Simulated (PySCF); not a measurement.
# BCl2F (SMILES FB(Cl)Cl): FCI/STO-6G

Aim: the vertical singlet–triplet gap of BCl2F at FCI/STO-6G, from 2 runs. The job is set up through a Python script.

Program for the calculation: PySCF 2.14.0.

## (1) The molecule

BCl2F: 4 atoms, total charge 0, spin state singlet. SMILES: `FB(Cl)Cl`. The shape is that of a GFN2-xTB optimisation.

Bond lengths: B1–Cl2 1.712 Å, B1–Cl3 1.712 Å, B1–F4 1.323 Å. Angles: Cl2–B1–Cl3 123.6°, Cl2–B1–F4 118.2°, Cl3–B1–F4 118.2°.

## (2) The energy at FCI/STO-6G

Input file input.py:

```python
from pyscf import gto, scf, mcscf

mol = gto.Mole()
mol.atom = '''
B     -0.071583    -0.119450    -0.000907
Cl     3.158809    -0.277109     0.025984
Cl    -1.727644     2.659090    -0.032106
F     -1.359582    -2.262531     0.007030
'''
mol.charge = 0
mol.verbose = 3
mol.max_memory = 1860
mol.basis = 'sto-6g'
mol.unit = 'bohr'
mol.spin = 0
mol.build()

mf = scf.RHF(mol)
mf.conv_tol = 1e-10
mf.kernel()
if not mf.converged:
    mf = mf.newton().run(mf.mo_coeff, mf.mo_occ)

cas = mcscf.CASCI(mf, mf.mo_coeff.shape[-1] - 12, (mol.nelec[0] - 12, mol.nelec[1] - 12))  # full CI above the frozen core
cas.fix_spin_(ss=0.0)
cas.kernel()
etot = cas.e_tot
print('E(%s) = %.9f' % ('FCI', etot))
```

The run is started by

```bash
$ OMP_NUM_THREADS=1 python input.py
```

Standard output:

```text
converged SCF energy = -1039.6979912719
CASCI E = -1039.79161542184  E(CI) = -105.338903262647  S^2 = 0.0000000
E(FCI) = -1039.791615422
```

Run time: 66 s. Hardware: 1 thread of Intel Xeon Platinum 8488C (Sapphire Rapids), shared host; peak memory 0.78 GiB.

## (3) The triplet at the same level

Input file mol.xyz:

```xyz
4

B     -0.037880    -0.063210    -0.000480
Cl     1.671570    -0.146640     0.013750
Cl    -0.914230     1.407130    -0.016990
F     -0.719460    -1.197280     0.003720
```

Input file job.py:

```python
from pyscf import gto, scf, mcscf

molecule = gto.Mole()
molecule.atom = 'mol.xyz'
molecule.verbose = 4
molecule.basis = 'sto-6g'
molecule.spin = 2
molecule.max_memory = 1860
molecule.build()

myscf = scf.ROHF(molecule)
myscf.conv_tol = 1e-10
myscf.kernel()
if not myscf.converged:
    myscf = myscf.newton().run(myscf.mo_coeff, myscf.mo_occ)

cas = mcscf.CASCI(myscf, myscf.mo_coeff.shape[-1] - 12, (molecule.nelec[0] - 12, molecule.nelec[1] - 12))  # full CI above the frozen core
cas.fix_spin_(ss=2.0)
cas.kernel()
e_final = cas.e_tot
print('E = %.10f Eh' % e_final)
```

The run is started by

```bash
$ OMP_NUM_THREADS=1 python job.py
```

Standard output:

```text
PySCF version 2.14.0

[INPUT] num. atoms = 4
[INPUT] num. electrons = 48
[INPUT] charge = 0
[INPUT] spin (= nelec alpha-beta = 2S) = 2
[INPUT] symmetry False subgroup None
[INPUT] Mole.unit = angstrom
[INPUT] Symbol           X                Y                Z      unit          X                Y                Z       unit  Magmom
[INPUT]  1 B     -0.037880000000  -0.063210000000  -0.000480000000 AA   -0.071582825599  -0.119449588334  -0.000907068540 Bohr   0.0
[INPUT]  2 Cl     1.671570000000  -0.146640000000   0.013750000000 AA    3.158809498039  -0.277109438906   0.025983734213 Bohr   0.0
[INPUT]  3 Cl    -0.914230000000   1.407130000000  -0.016990000000 AA   -1.727644314861   2.659090321659  -0.032106446856 Bohr   0.0
[INPUT]  4 F     -0.719460000000  -1.197280000000   0.003720000000 AA   -1.359582357580  -2.262531294419   0.007029781183 Bohr   0.0

nuclear repulsion = 183.247378429857
number of shells = 16
number of NR pGTOs = 168
number of NR cGTOs = 28
basis = sto-6g
ecp = {}

******** <class 'pyscf.scf.rohf.ROHF'> ********
method = ROHF
initial guess = minao
damping factor = 0
level_shift factor = 0
DIIS = <class 'pyscf.scf.diis.CDIIS'>
diis_start_cycle = 1
diis_space = 8
diis_damp = 0
SCF conv_tol = 1e-10
SCF conv_tol_grad = None
SCF max_cycles = 50
direct_scf = True
direct_scf_tol = 1e-13
num. doubly occ = 23  num. singly occ = 2
Set gradient conv threshold to 1e-05
init E= -1039.79135077842
  HOMO = 0.155177120394929  LUMO = 0.251922217278585  gap/eV = 2.63257
cycle= 1 E= -1039.33120903299  delta_E= 0.46  |g|= 0.353  |ddm|= 2.27
  HOMO = 0.100992059209949  LUMO = 0.409235880005657  gap/eV = 8.38774
cycle= 2 E= -1039.30257017327  delta_E= 0.0286  |g|= 0.465  |ddm|=  1.4
  HOMO = 0.0759457002222447  LUMO = 0.440323055497165  gap/eV = 9.91521
cycle= 3 E= -1039.36823517325  delta_E= -0.0657  |g|= 0.197  |ddm|= 1.44
  HOMO = 0.10571832324832  LUMO = 0.45556673143168  gap/eV = 9.51986
cycle= 4 E= -1039.37778709036  delta_E= -0.00955  |g|= 0.132  |ddm|= 0.156
  HOMO = 0.105968386343557  LUMO = 0.450186819571808  gap/eV = 9.36666
cycle= 5 E= -1039.38288014385  delta_E= -0.00509  |g|= 0.0731  |ddm|= 0.0988
  HOMO = 0.117382584553632  LUMO = 0.448866525619433  gap/eV = 9.02014
cycle= 6 E= -1039.38529526494  delta_E= -0.00242  |g|= 0.00828  |ddm|= 0.106
  HOMO = 0.117858616225685  LUMO = 0.448772564933267  gap/eV = 9.00463
cycle= 7 E= -1039.38567912567  delta_E= -0.000384  |g|= 0.0067  |ddm|= 0.0723
  HOMO = 0.119730421389206  LUMO = 0.449211715823437  gap/eV = 8.96564
cycle= 8 E= -1039.38602487773  delta_E= -0.000346  |g|= 0.00131  |ddm|= 0.139
  HOMO = 0.119468452563948  LUMO = 0.449092091909372  gap/eV = 8.96952
cycle= 9 E= -1039.38603002275  delta_E= -5.15e-06  |g|= 0.000977  |ddm|= 0.00977
  HOMO = 0.119490021272843  LUMO = 0.449170469528487  gap/eV = 8.97106
cycle= 10 E= -1039.38603250213  delta_E= -2.48e-06  |g|= 0.000616  |ddm|= 0.00767
  HOMO = 0.119464967878383  LUMO = 0.44918417391147  gap/eV = 8.97212
cycle= 11 E= -1039.38603080583  delta_E= 1.7e-06  |g|= 0.000356  |ddm|= 0.00553
  HOMO = 0.119478018443634  LUMO = 0.449181746624315  gap/eV = 8.97170
cycle= 12 E= -1039.38603038963  delta_E= 4.16e-07  |g|= 0.000203  |ddm|= 0.00646
  HOMO = 0.119459084095224  LUMO = 0.449177981546344  gap/eV = 8.97211
cycle= 13 E= -1039.38603027317  delta_E= 1.16e-07  |g|= 5.51e-05  |ddm|= 0.00393
  HOMO = 0.119456491139752  LUMO = 0.449180074849485  gap/eV = 8.97224
cycle= 14 E= -1039.38603027348  delta_E= -3.07e-10  |g|= 8.65e-06  |ddm|= 0.0009
  HOMO = 0.119455390653221  LUMO = 0.449180067214331  gap/eV = 8.97227
cycle= 15 E= -1039.38603027344  delta_E= 3.87e-11  |g|= 2.8e-06  |ddm|= 0.000109
  HOMO = 0.119454999237864  LUMO = 0.449179947618539  gap/eV = 8.97227
Extra cycle  E= -1039.3860302735  delta_E= -6.09e-11  |g|= 2.44e-06  |ddm|= 2.23e-05
converged SCF energy = -1039.3860302735

******** <class 'pyscf.mcscf.casci.CASCI'> ********
CAS (13e+11e, 16o), ncore = 12, nvir = 0
natorb = False
canonicalization = True
sorting_mo_energy = False
******** <class 'pyscf.fci.addons.SpinPenaltyFCISolver'> ********
max. cycles = 200
conv_tol = 1e-08
davidson only = True
linear dependence = 1e-12
level shift = 0.001
max iter space = 12
nroots = 1
pspace_size = 400
spin = None
Density matrix diagonal elements [1.99458259 1.99599304 1.99707481 1.9775352  1.96060255 1.99529286
 1.97254296 1.99748199 1.97835631 1.96941823 1.03464284 1.97217356
 1.02573674 0.04284566 0.03697077 0.04874989]
CASCI converged
CASCI E = -1039.49615086576  E(CI) = -105.043503580469  S^2 = 2.0000000
E = -1039.4961508658 Eh
```

It took 83 s on 1 thread of Intel Xeon Platinum 8488C (Sapphire Rapids), shared host; peak memory 0.66 GiB.

## (4) Results

At FCI/STO-6G, 12 core orbitals frozen:

| quantity | value |
| --- | --- |
| singlet: total energy | -1039.79162 Eh |
| singlet: dipole moment (Hartree–Fock density) | 0.93 D |
| singlet: HOMO energy (Hartree–Fock orbitals) | -11.67 eV |
| singlet: LUMO energy (Hartree–Fock orbitals) | 5.67 eV |
| singlet: HOMO–LUMO gap (Hartree–Fock orbitals) | 17.34 eV |
| singlet: correlation energy (12 core orbitals frozen) | -93.6 mEh |
| triplet: total energy | -1039.49615 Eh |
| triplet: dipole moment (Hartree–Fock density) | 1.61 D |
| triplet: correlation energy (12 core orbitals frozen) | -110.1 mEh |
| vertical energy of the triplet above the singlet | 8.040 eV |

What this shows: At this shape the triplet lies 8.04 eV (776 kJ/mol) above the singlet. In a minimal basis such a difference can be off by several eV, whatever the method. Mulliken charges (triplet) of the mean-field density run from -0.24 on F4 to +0.20 on B1; they depend strongly on the basis.
